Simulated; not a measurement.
**Zn3BiO: what a guessed cell relaxes into**

The task: take a trial cell of Zn3BiO to zero force and stress.

Method: DFT PBE, scalar-relativistic, plane waves, PAW.

### 1 Starting point

Symmetry: Pm-3m, No. 221, cubic system. Conventional cell: a = 4.404 Å, b = 4.404 Å, c = 4.404 Å, α = 90.00°, β = 90.00°, γ = 90.00°. Zn (site symmetry 4/mmm) has 2 Bi at 2.20 Å and 8 Zn at 3.11 Å and 4 O at 3.11 Å as nearest neighbours. Bi (site symmetry m-3m) is surrounded by 6 Zn at 2.20 Å. Around O (site symmetry m-3m) lie 12 Zn at 3.11 Å.

Coordinates:

```cif
data_structure
_symmetry_space_group_name_H-M 'Pm-3m'
_symmetry_Int_Tables_number 221
_cell_length_a 4.4036
_cell_length_b 4.4036
_cell_length_c 4.4036
_cell_angle_alpha 90.000
_cell_angle_beta 90.000
_cell_angle_gamma 90.000
_cell_volume 85.39
loop_
_atom_site_label
_atom_site_type_symbol
_atom_site_symmetry_multiplicity
_atom_site_Wyckoff_symbol
_atom_site_fract_x
_atom_site_fract_y
_atom_site_fract_z
_atom_site_occupancy
Zn1 Zn 3 c 0.00000 0.50000 0.50000 1
Bi1 Bi 1 b 0.50000 0.50000 0.50000 1
O1 O 1 a 0.00000 0.00000 0.00000 1
```

Recipe of the guess: species swapped into a database cell of Ca3SbN (Pm-3m, No. 221), with Zn on the Ca sites, Bi on the Sb sites and O on the N sites. The dimensions are guesses.

### 2 Probe: one point on a coarse mesh

Contents of input.yaml:

```yaml
crystal:
  lattice:
    - [4.40360454, 0.0, 0.0]
    - [0.0, 4.40360454, 0.0]
    - [0.0, 0.0, 4.40360454]
  atoms:
    - { symbol: Zn, position: [0.0, 0.5, 0.5] }
    - { symbol: Zn, position: [0.5, 0.0, 0.5] }
    - { symbol: Zn, position: [0.5, 0.5, 0.0] }
    - { symbol: Bi, position: [0.5, 0.5, 0.5] }
    - { symbol: O, position: [0.0, 0.0, 0.0] }
basis:
  ecutwfc: 420
kpoints:
  mp_grid: { grid: [4, 4, 4] }
hamiltonian:
  xc: pbe
scf:
  occupations: { method: gaussian, width: 0.1 }
  lower_state_search: "off"
output:
  forces: true
  stress: true
  eigenvalues: true
```

Started as:

```sh
> dft run input.yaml --threads 1 --pin off --max-ram 2560MiB --backend cpu --events-out ev --progress --plain --runs-dir out
```

Standard output, cut to the lines that bear on the results:

```text
Warning: RAYON_NUM_THREADS=1 ignored (pool sized by the plan → 1); use --threads N
[...]
Pseudopotentials: kind: paw
Pseudopotential: Zn, paw, valence charge 12, recommended cutoff 420 eV (normal), Zn.paw
Pseudopotential: Bi, paw, valence charge 15, recommended cutoff 420 eV (normal), Bi.paw
Pseudopotential: O, paw, valence charge 6, recommended cutoff 420 eV (normal), O.paw
Functional definition: PBE
[...]
Crystal: 5 atoms, lattice volume = 85.394 Å³
Basis set: ecut = 420 eV, 1743 PW (Γ), exchange–correlation on 60×60×60 points (8 copies of the dense FFT grid, shifted against one another)
Bands: 35, of which v1, the nominal top of the filled ones, is band 29 counted from 1 (28 counted from 0)
Symmetry: 48 space group operations
[...]
SCF converged after 8 iterations
Free energy (F): -22908.234820 eV
[...]
E sigma→0 (E₀):  -22908.230470 eV
Entropy (-TS):   -0.008700 eV (-1.740 meV/atom)
Fermi energy:    11.093526 eV
[...]
--- Forces (eV/Å), atoms counted from 1 ---
  atom   1  Zn     0.00000000    -0.00000000    -0.00000000
  atom   2  Zn     0.00000000    -0.00000000    -0.00000000
  atom   3  Zn     0.00000000     0.00000000     0.00000000
  atom   4  Bi     0.00000000     0.00000000     0.00000000
  atom   5  O      0.00000000     0.00000000     0.00000000
[...]
--- Stress (GPa, compression-positive) ---
       52.402591       0.000000       0.000000
       -0.000000      52.402591       0.000000
        0.000000       0.000000      52.402591
  P = ⅓ Tr σ = 52.4026 GPa (524.026 kbar)
--- Band table (eV; the first three rows and the last of 10) ---
[...]
```

It took 11 s on 1 thread of Intel Xeon at 2.50GHz (Skylake/Cascade Lake), shared host; peak memory 0.37 GiB.

The probe gives pressure 52.4 GPa, largest force 0.00 eV/Å, gap on this mesh none (metal). A cheap, loose relaxation comes first.

### 3 A loose first relaxation

input.yaml: that of step 2 with these lines changed.

```diff
@@ -24 +24,6 @@
   eigenvalues: true
+relax:
+  adjacent_minimum: "off"
+  f_tol: 0.04
+  max_steps: 70
+  cell: { stress_tol: 0.4 }
```

Started as:

```sh
> dft run input.yaml --threads 1 --pin off --max-ram 2560MiB --backend cpu --events-out ev --progress --plain --runs-dir out
```

Standard output:

```text
Warning: RAYON_NUM_THREADS=1 ignored (pool sized by the plan → 1); use --threads N
Engine: dft, x86_64-unknown-linux-gnu
Pseudopotentials: kind: paw
Pseudopotential: Zn, paw, valence charge 12, recommended cutoff 420 eV (normal), Zn.paw
Pseudopotential: Bi, paw, valence charge 15, recommended cutoff 420 eV (normal), Bi.paw
Pseudopotential: O, paw, valence charge 6, recommended cutoff 420 eV (normal), O.paw
Functional definition: PBE
  parameter kappa = 0.804
  parameter beta = 0.06672455060314922
  exchange = pbe_x(kappa = kappa, mu = beta*pi^2/3)
  correlation = pbe_c(beta = beta)
Crystal: 5 atoms, lattice volume = 85.394 Å³
Basis set: ecut = 420 eV, 1743 PW (Γ), exchange–correlation on 60×60×60 points (8 copies of the dense FFT grid, shifted against one another)
Bands: 35, of which v1, the nominal top of the filled ones, is band 29 counted from 1 (28 counted from 0)
Symmetry: 48 space group operations
Space group: Pm-3m (ITA 221), of the structure as read, at distance tolerance 4.4e-5 Å
k-points: 10 of 64
Non-local potential: Zn, projectors of the file, l = 0: 2, l = 1: 2, l = 2: 3, l = 3: 1
Non-local potential: Bi, projectors of the file, l = 0: 2, l = 1: 2, l = 2: 2, l = 3: 2
Non-local potential: O, projectors of the file, l = 0: 2, l = 1: 2, l = 2: 1
PAW form: soft (Blöchl's): semilocal exchange-correlation on the pseudo side does not see the compensation charge
PAW one-centre angular grid: Zn, 590 points (default); XC on 64 Gauss nodes
PAW one-centre angular grid: Bi, 590 points (default); XC on 64 Gauss nodes
PAW one-centre angular grid: O, 110 points (default); XC on 64 Gauss nodes
Initial density: superposition of atomic densities (neutral atoms: chi_scale 0, normalization atom), corrected by the library's trained network
Initial wavefunctions: pseudopotential atomic-orbital guess
Functional: x = pbe(κ = 0.804, μ = 0.2195149727645171), c = pbe(β = 0.06672455060314922)
SCF iter   1: F=—  HF=-22908.284751 eV  |F-HF|=—  |Δ(HF+E_count)|=         —  Δρ=7.55e-3  dr2=1.33e-1  ethr=1.77e-3  ⟨swp⟩=7.9  Hψ=1751  notcnv=0
preconditioner: auto → Resta (q_TF=auto, 2.551 Å⁻¹)  ε∞=5.2  [insulator: Δε(μ)=0.321 eV  Ē_g=14.721 eV  σ=0.100 eV  W_gap=0.77  n_scr=26 (ndim 8)  ℏωp=30.3 eV  f_vac=0.000  D(μ)=1.75/eV (n_scr^D=6)  ε∞_Penn≈5.2]
SCF iter   2: F=—  HF=-22908.252103 eV  |F-HF|=—  |Δ(HF+E_count)|=   3.26e-2  Δρ=4.68e-3  dr2=5.05e-2  ethr=2.33e-4  ⟨swp⟩=2.0  Hψ=502  notcnv=0  defer=8
SCF iter   3: F=—  HF=-22908.237394 eV  |F-HF|=—  |Δ(HF+E_count)|=   1.47e-2  Δρ=2.68e-3  dr2=5.42e-3  ethr=8.85e-5  ⟨swp⟩=2.0  Hψ=610  notcnv=0  defer=8
SCF iter   4: F=—  HF=-22908.234928 eV  |F-HF|=—  |Δ(HF+E_count)|=   2.47e-3  Δρ=1.45e-3  dr2=1.68e-3  ethr=9.51e-6  ⟨swp⟩=2.0  Hψ=555  notcnv=0  defer=9
SCF iter   5: F=—  HF=-22908.234719 eV  |F-HF|=—  |Δ(HF+E_count)|=   2.09e-4  Δρ=5.44e-4  dr2=3.37e-4  ethr=2.94e-6  ⟨swp⟩=2.0  Hψ=530  notcnv=0  defer=11
SCF iter   6: F=—  HF=-22908.234744 eV  |F-HF|=—  |Δ(HF+E_count)|=   2.50e-5  Δρ=1.20e-4  dr2=1.55e-5  ethr=5.91e-7  ⟨swp⟩=2.1  Hψ=495  notcnv=0  defer=11
SCF iter   7: F=—  HF=-22908.234819 eV  |F-HF|=—  |Δ(HF+E_count)|=   7.55e-5  Δρ=1.73e-5  dr2=3.30e-7  ethr=2.72e-8  ⟨swp⟩=2.0  Hψ=541  notcnv=0  defer=11
SCF iter   8: F=-22908.234820 eV  HF=-22908.234820 eV  |F-HF|=4.95e-9  |Δ(HF+E_count)|=   3.34e-7  Δρ=3.26e-6  dr2=7.28e-9  ethr=1.75e-10  ⟨swp⟩=10.3  Hψ=1921  notcnv=0
SCF 1 converged in 8 iterations: F = -22908.234820 eV  dr2 = 7.28e-9
relax step   1: F+E_penalty+E_count = -22908.23481962 eV  Δ(F+E_penalty+E_count) = +0.000e0 eV  max|allowed force component| = 5.562e-28 eV/Å  Δτ_max = 0.0000 Å  P = +52.403 GPa  Ω = 85.394 Å³  (8 SCF iters, dr2 threshold 1.00e-7 eV, accepted)
Crystal: 5 atoms, lattice volume = 98.501 Å³
Basis set: ecut = 420 eV, 1935 PW (Γ), exchange–correlation on 60×60×60 points (8 copies of the dense FFT grid, shifted against one another)
Initial density: handed on by an earlier stage of this run
Initial wavefunctions: those handed on with the density
iter 1 solved again at ethr=7.40e-4 eV; its pass at ethr=3.10e-3 eV (dr2=4.22e-1 eV) is discarded
SCF iter   1: F=—  HF=-22911.400200 eV  |F-HF|=—  |Δ(HF+E_count)|=         —  Δρ=1.64e-2  dr2=4.18e-1  ethr=7.40e-4  ⟨swp⟩=1.1  Hψ=2120  notcnv=0
preconditioner: auto → LDOS  [insulator: Δε(μ)=0.113 eV  Ē_g=13.813 eV  σ=0.100 eV  W_gap=0.58  n_scr=26 (ndim 8)  ℏωp=28.2 eV  f_vac=0.018  D(μ)=1.64/eV (n_scr^D=6)  ε∞_Penn≈5.2  β→1.0]
SCF iter   2: F=—  HF=-22911.356945 eV  |F-HF|=—  |Δ(HF+E_count)|=   4.33e-2  Δρ=8.23e-3  dr2=6.86e-2  ethr=7.33e-4  ⟨swp⟩=2.0  Hψ=435  notcnv=0
SCF iter   3: F=—  HF=-22911.351300 eV  |F-HF|=—  |Δ(HF+E_count)|=   5.65e-3  Δρ=4.23e-3  dr2=8.68e-3  ethr=1.20e-4  ⟨swp⟩=2.0  Hψ=684  notcnv=0  defer=4
SCF iter   4: F=—  HF=-22911.346445 eV  |F-HF|=—  |Δ(HF+E_count)|=   4.85e-3  Δρ=8.55e-4  dr2=8.33e-4  ethr=1.52e-5  ⟨swp⟩=2.4  Hψ=626  notcnv=0  defer=4
SCF iter   5: F=—  HF=-22911.346292 eV  |F-HF|=—  |Δ(HF+E_count)|=   1.53e-4  Δρ=1.78e-4  dr2=3.98e-5  ethr=1.46e-6  ⟨swp⟩=2.0  Hψ=493  notcnv=0  defer=4
SCF iter   6: F=—  HF=-22911.346729 eV  |F-HF|=—  |Δ(HF+E_count)|=   4.37e-4  Δρ=4.45e-5  dr2=1.52e-6  ethr=6.98e-8  ⟨swp⟩=2.0  Hψ=623  notcnv=0  defer=4
SCF iter   7: F=-22911.346729 eV  HF=-22911.346729 eV  |F-HF|=1.77e-7  |Δ(HF+E_count)|=   2.25e-8  Δρ=1.64e-5  dr2=2.36e-7  ethr=8.77e-10  ⟨swp⟩=9.1  Hψ=1909  notcnv=0
SCF 2 converged in 7 iterations: F = -22911.346729 eV  dr2 = 2.36e-7
relax step   2: F+E_penalty+E_count = -22911.34672856 eV  Δ(F+E_penalty+E_count) = -3.112e0 eV  max|allowed force component| = 3.789e-29 eV/Å  Δτ_max = 0.0000 Å  P = +26.849 GPa  Ω = 98.501 Å³  energy of the carried Pulay correction = -1.844e-2 eV  (7 SCF iters, dr2 threshold 5.00e-7 eV, accepted)
Crystal: 5 atoms, lattice volume = 112.886 Å³
Basis set: ecut = 420 eV, 2205 PW (Γ), exchange–correlation on 60×60×60 points (8 copies of the dense FFT grid, shifted against one another)
iter 1 solved again at ethr=8.92e-4 eV; its pass at ethr=3.10e-3 eV (dr2=5.09e-1 eV) is discarded
SCF iter   1: F=—  HF=-22913.055880 eV  |F-HF|=—  |Δ(HF+E_count)|=         —  Δρ=1.67e-2  dr2=5.03e-1  ethr=8.92e-4  ⟨swp⟩=1.0  Hψ=2022  notcnv=0
preconditioner: auto → LDOS  [insulator: Δε(μ)=0.215 eV  Ē_g=13.163 eV  σ=0.100 eV  W_gap=0.58  n_scr=26 (ndim 8)  ℏωp=26.4 eV  f_vac=0.031  D(μ)=2.15/eV (n_scr^D=18)  ε∞_Penn≈5.0  β→1.0]
SCF iter   2: F=—  HF=-22913.002962 eV  |F-HF|=—  |Δ(HF+E_count)|=   5.29e-2  Δρ=3.15e-3  dr2=1.91e-2  ethr=8.83e-4  ⟨swp⟩=2.0  Hψ=415  notcnv=0
SCF iter   3: F=—  HF=-22913.009076 eV  |F-HF|=—  |Δ(HF+E_count)|=   6.11e-3  Δρ=5.13e-3  dr2=1.50e-2  ethr=3.35e-5  ⟨swp⟩=3.0  Hψ=908  notcnv=0
SCF iter   4: F=—  HF=-22913.001773 eV  |F-HF|=—  |Δ(HF+E_count)|=   7.30e-3  Δρ=1.60e-3  dr2=2.04e-3  ethr=2.63e-5  ⟨swp⟩=3.9  Hψ=764  notcnv=0
SCF iter   5: F=—  HF=-22913.000794 eV  |F-HF|=—  |Δ(HF+E_count)|=   9.79e-4  Δρ=2.44e-4  dr2=6.66e-5  ethr=3.58e-6  ⟨swp⟩=2.1  Hψ=626  notcnv=0
SCF iter   6: F=—  HF=-22913.001260 eV  |F-HF|=—  |Δ(HF+E_count)|=   4.66e-4  Δρ=6.19e-5  dr2=2.79e-6  ethr=1.17e-7  ⟨swp⟩=2.2  Hψ=636  notcnv=0
SCF iter   7: F=—  HF=-22913.001261 eV  |F-HF|=—  |Δ(HF+E_count)|=   5.35e-7  Δρ=2.49e-5  dr2=7.68e-7  ethr=8.77e-10  ⟨swp⟩=9.0  Hψ=1868  notcnv=0
SCF iter   8: F=-22913.001261 eV  HF=-22913.001261 eV  |F-HF|=6.15e-8  |Δ(HF+E_count)|=   1.03e-7  Δρ=8.93e-6  dr2=8.57e-8  ethr=8.77e-10  ⟨swp⟩=4.0  Hψ=1188  notcnv=0
SCF 3 converged in 8 iterations: F = -22913.001261 eV  dr2 = 8.57e-8
relax step   3: F+E_penalty+E_count = -22913.00126076 eV  Δ(F+E_penalty+E_count) = -1.655e0 eV  max|allowed force component| = 2.514e-28 eV/Å  Δτ_max = 0.0000 Å  P = +11.952 GPa  Ω = 112.886 Å³  energy of the carried Pulay correction = -3.589e-2 eV  (8 SCF iters, dr2 threshold 5.00e-7 eV, accepted)
[... 12 lines left out ...]
relax step   4: F+E_penalty+E_count = -22913.59931572 eV  Δ(F+E_penalty+E_count) = -5.981e-1 eV  max|allowed force component| = 3.187e-29 eV/Å  Δτ_max = 0.0000 Å  P = +1.703 GPa  Ω = 127.808 Å³  energy of the carried Pulay correction = -5.156e-2 eV  (7 SCF iters, dr2 threshold 5.00e-7 eV, accepted)
[... 10 lines left out ...]
relax step   5: F+E_penalty+E_count = -22913.61167286 eV  Δ(F+E_penalty+E_count) = -1.236e-2 eV  max|allowed force component| = 2.561e-29 eV/Å  Δτ_max = 0.0000 Å  P = -0.005 GPa  Ω = 130.677 Å³  energy of the carried Pulay correction = -5.433e-2 eV  (6 SCF iters, dr2 threshold 5.00e-7 eV, accepted)
[... 15 lines left out ...]
relax step   6: F+E_penalty+E_count = -22914.05239522 eV  Δ(F+E_penalty+E_count) = -4.407e-1 eV  max|allowed force component| = 4.704e-29 eV/Å  Δτ_max = 0.0000 Å  P = +4.432 GPa  Ω = 130.677 Å³  stress off target by 4.43e0 GPa  SCF on the basis re-selected at this cell (its energy is not comparable with the rows above)  (10 SCF iters)
[... 12 lines left out ...]
relax step   7: F+E_penalty+E_count = -22914.20120113 eV  Δ(F+E_penalty+E_count) = -1.488e-1 eV  max|allowed force component| = 3.459e-29 eV/Å  Δτ_max = 0.0000 Å  P = +2.174 GPa  Ω = 138.434 Å³  energy of the carried Pulay correction = -8.200e-3 eV  (6 SCF iters, dr2 threshold 5.00e-7 eV, accepted)
[... 12 lines left out ...]
relax step   8: F+E_penalty+E_count = -22914.25312786 eV  Δ(F+E_penalty+E_count) = -5.193e-2 eV  max|allowed force component| = 2.119e-29 eV/Å  Δτ_max = 0.0000 Å  P = +0.412 GPa  Ω = 146.816 Å³  energy of the carried Pulay correction = -2.135e-2 eV  (7 SCF iters, dr2 threshold 5.00e-7 eV, accepted)
[... 11 lines left out ...]
relax step   9: F+E_penalty+E_count = -22914.25090239 eV  Δ(F+E_penalty+E_count) = +2.225e-3 eV  max|allowed force component| = 9.151e-30 eV/Å  Δτ_max = 0.0000 Å  P = -0.074 GPa  Ω = 149.456 Å³  energy of the carried Pulay correction = -2.633e-2 eV  (6 SCF iters, dr2 threshold 4.24e-7 eV, accepted)
iter 1 solved again at ethr=1.31e-5 eV; its pass at ethr=3.10e-3 eV (dr2=7.46e-3 eV) is discarded
SCF iter   1: F=—  HF=-22914.235079 eV  |F-HF|=—  |Δ(HF+E_count)|=         —  Δρ=1.42e-3  dr2=1.12e-3  ethr=1.31e-5  ⟨swp⟩=2.0  Hψ=2121  notcnv=0
preconditioner: auto → LDOS  [metal: Δε(μ)=0.068 eV  Ē_g=12.142 eV  σ=0.100 eV  W_gap=0.37  n_scr=26 (ndim 8)  ℏωp=22.9 eV  f_vac=0.087  D(μ)=7.03/eV (n_scr^D=80)  β→1.0]
SCF iter   2: F=—  HF=-22914.276491 eV  |F-HF|=—  |Δ(HF+E_count)|=   4.14e-2  Δρ=6.11e-4  dr2=5.76e-4  ethr=1.96e-6  ⟨swp⟩=2.0  Hψ=595  notcnv=0
SCF iter   3: F=—  HF=-22914.276324 eV  |F-HF|=—  |Δ(HF+E_count)|=   1.67e-4  Δρ=2.30e-4  dr2=9.53e-5  ethr=1.01e-6  ⟨swp⟩=3.0  Hψ=566  notcnv=0
SCF iter   4: F=—  HF=-22914.276339 eV  |F-HF|=—  |Δ(HF+E_count)|=   1.50e-5  Δρ=1.86e-4  dr2=5.65e-5  ethr=1.67e-7  ⟨swp⟩=2.0  Hψ=500  notcnv=0
SCF iter   5: F=—  HF=-22914.276426 eV  |F-HF|=—  |Δ(HF+E_count)|=   8.70e-5  Δρ=3.59e-5  dr2=3.57e-6  ethr=9.91e-8  ⟨swp⟩=2.0  Hψ=560  notcnv=0
SCF iter   6: F=—  HF=-22914.276416 eV  |F-HF|=—  |Δ(HF+E_count)|=   9.97e-6  Δρ=1.98e-5  dr2=8.44e-7  ethr=6.26e-9  ⟨swp⟩=1.6  Hψ=360  notcnv=0
SCF iter   7: F=-22914.276417 eV  HF=-22914.276417 eV  |F-HF|=1.64e-8  |Δ(HF+E_count)|=   3.86e-7  Δρ=1.16e-6  dr2=1.94e-9  ethr=5.61e-12  ⟨swp⟩=5.4  Hψ=1810  notcnv=0
SCF 10 converged in 7 iterations: F = -22914.276417 eV  dr2 = 1.94e-9
relax step  10: F+E_penalty+E_count = -22914.27641683 eV  Δ(F+E_penalty+E_count) = -2.551e-2 eV  max|allowed force component| = 1.846e-29 eV/Å  Δτ_max = 0.0000 Å  P = -0.046 GPa  Ω = 149.456 Å³  stress off target by 4.56e-2 GPa  SCF on the basis re-selected at this cell (its energy is not comparable with the rows above)  (7 SCF iters)
basis re-selected at this cell: Δ(F+E_penalty+E_count) = -2.551e-2 eV, ΔP = +0.028 GPa vs the last step (what re-selecting the basis moved, of the pressure what is left beyond the Pulay correction that the steps carried, after the strain that the cell walked since its last selection, with what the two solves' SCF thresholds leave and, on support functions, any second-order correction that the steps lacked; it is no measure of the basis error at this ecutwfc). This SCF's stress stands 4.56e-2 GPa from its target on what of the cell is left free (relax.cell.stress_tol is 4.00e-1 GPa) and its largest allowed force component is 1.85e-29 eV/Å (relax.f_tol is 4.00e-2 eV/Å): within both
SCF converged after 7 iterations
Free energy (F): -22914.276417 eV
Harris-Foulkes:  -22914.276417 eV  (|F-HF|=1.64e-8)
Internal energy: -22914.241267 eV  (E = F + TS)
E sigma→0 (E₀):  -22914.258842 eV
Entropy (-TS):   -0.035149 eV (-7.030 meV/atom)
Fermi energy:    4.040983 eV
--- Per-component energies (eV) ---
  E_band       = -312.572148
  E_kinetic    = 858.908609
  E_local      = -8796.005819  (includes V_loc(G=0)·N_el)
  E_nonlocal   = 2447.907191
  E_hartree    = 3533.881253
  E_xc         = -628.867770
  E_vxc        = -383.148512  (∫ρ·V_xc dr)
  E_paw        = -16301.817255  (= ΣΔE_a)
  E_vpaw       = -1507.995864  (= ΣTr[D̂ρ^β])
  E_aug_tail   = 0.000707  (compensation charges beyond the density's cutoff)
  E_ewald      = -4028.248184
  E_smearing   = -0.035149  (= −TS)
  E_closure    = -0.000000  (closes the sum)
  Σ components = -22914.276417   (vs F -22914.276417, Δ=0.00e0)
--- Forces (eV/Å), atoms counted from 1 ---
  atom   1  Zn     0.00000000     0.00000000    -0.00000000
  atom   2  Zn    -0.00000000    -0.00000000    -0.00000000
  atom   3  Zn     0.00000000    -0.00000000    -0.00000000
  atom   4  Bi    -0.00000000     0.00000000    -0.00000000
  atom   5  O     -0.00000000     0.00000000    -0.00000000
  max |Σ_I F_I| component: 3.39e-29 eV/Å
--- Stress (GPa, compression-positive) ---
       -0.045640      -0.000000       0.000000
       -0.000000      -0.045640       0.000000
        0.000000       0.000000      -0.045640
  P = ⅓ Tr σ = -0.0456 GPa (-0.456 kbar)
--- Band table (eV; the first three rows and the last of 10) ---
  k-point 0: bands = ["-19.5323", "-19.5323", "-19.4397", "-19.4397", "-19.4397", "-10.5394", "-8.5960", "-3.5650", "-3.5650", "-3.5650", "-3.5002", "-3.5002", "-3.4123", "-3.4123", "-3.3965", "-3.3965", "-3.3965", "-3.3598", "-3.3598", "-3.3598", "-3.3198", "-3.1389", "0.7410", "0.7410", "0.7410", "2.2851", "2.2851", "2.4324", "3.9660", "3.9660", "3.9660", "8.5224", "8.5224", "8.5224", "8.8118"]
  k-point 1: bands = ["-19.5323", "-19.5266", "-19.4397", "-19.4394", "-19.4394", "-10.5366", "-8.4999", "-3.6533", "-3.5632", "-3.5553", "-3.5553", "-3.4999", "-3.4357", "-3.4357", "-3.4098", "-3.3996", "-3.3964", "-3.3617", "-3.3611", "-3.3611", "-3.3301", "-3.1858", "-0.5214", "0.8901", "0.8901", "2.2487", "2.3503", "3.9259", "3.9259", "4.0778", "4.9069", "7.7191", "7.7191", "7.8153", "8.0541"]
  k-point 2: bands = ["-19.5323", "-19.5209", "-19.4397", "-19.4391", "-19.4391", "-10.5338", "-8.3939", "-3.8706", "-3.5613", "-3.5331", "-3.5331", "-3.4996", "-3.4869", "-3.4869", "-3.4075", "-3.3964", "-3.3804", "-3.3636", "-3.3620", "-3.3620", "-3.3470", "-3.2115", "-1.0668", "1.0526", "1.0526", "2.1373", "2.4207", "3.8658", "3.8658", "4.4199", "7.1802", "7.1802", "7.3061", "7.3438", "8.3089"]
  k-point 9: bands = ["-19.5150", "-19.5150", "-19.4384", "-19.4384", "-19.4384", "-10.5292", "-7.9185", "-3.9696", "-3.9696", "-3.9696", "-3.5053", "-3.5053", "-3.5053", "-3.4901", "-3.4901", "-3.4901", "-3.4061", "-3.3474", "-3.3474", "-3.3474", "-3.3439", "-3.3439", "-0.5780", "-0.5780", "-0.5780", "3.2829", "3.2829", "3.2829", "5.6944", "5.6944", "5.6944", "8.7679", "8.7679", "8.7679", "9.1167"]
--- Relaxed structure (8 steps of the walk, 8 accepted, 2 SCFs on fresh bases) ---
  F+E_penalty+E_count = -22914.27641683 eV   max|allowed force component| = 1.846e-29 eV/Å   (the final SCF, on the basis selected at the relaxed cell)
  cell:  # Å, volume = 149.4560 Å³
    - [5.306861878283756, -3.4425997755921834e-33, 1.4123486258839727e-33]
    - [-3.4425997755921834e-33, 5.306861878283756, -1.1555579666323412e-33]
    - [8.987673073807101e-34, -1.2839532962581571e-33, 5.306861878283756]
  atoms:
    - { symbol: Zn, position: [-4.956668074514939e-34, 0.5, 0.5] }
    - { symbol: Zn, position: [0.5, 1.8660397457149813e-34, 0.5] }
    - { symbol: Zn, position: [0.5, 0.5, 3.2072558129241213e-35] }
    - { symbol: Bi, position: [0.5, 0.5, 0.5] }
    - { symbol: O, position: [1.4578435513091708e-34, -9.038630018366329e-35, 2.91568710283789e-36] }
```

Run time: 2.1 min. Hardware: 1 thread of Intel Xeon at 2.50GHz (Skylake/Cascade Lake), shared host; peak memory 0.44 GiB.

Step by step:

```csv
step,energy from step 1 (eV/cell),largest force component (eV/Å),pressure (GPa),volume (Å³)
1,0.0000,0.0000,52.40,85.39
2,-3.1119,0.0000,26.85,98.50
3,-4.7664,0.0000,11.95,112.89
4,-5.3645,0.0000,1.70,127.81
5,-5.3769,0.0000,0.00,130.68
6,-5.8176,0.0000,4.43,130.68
7,-5.9664,0.0000,2.17,138.43
8,-6.0183,0.0000,0.41,146.82
9,-6.0161,0.0000,-0.07,149.46
10,-6.0416,0.0000,-0.05,149.46
```

Step 1 is the start. Steps 6, 10 each repeat the geometry before them on a plane-wave basis chosen anew, so the energy can jump there without any move. The walk judges its steps with a correction for the finite basis (Pulay term) that this column leaves out, so accepted steps can climb here and lower ones be refused.

|  | before | after | change |
| --- | --- | --- | --- |
| a (Å) | 4.404 | 5.307 | +20.5 % |
| b (Å) | 4.404 | 5.307 | +20.5 % |
| c (Å) | 4.404 | 5.307 | +20.5 % |
| volume (Å³/atom) | 17.08 | 29.89 | +75.0 % |
| shortest distance (Å) | 2.202 | 2.653 | +20.5 % |
| space group (0.01 Å) | Pm-3m | Pm-3m | same |

Forces and stress were held to the start's 48 operations: a distortion of lower symmetry was not tested.

(Part 1 of 3 ends here.)
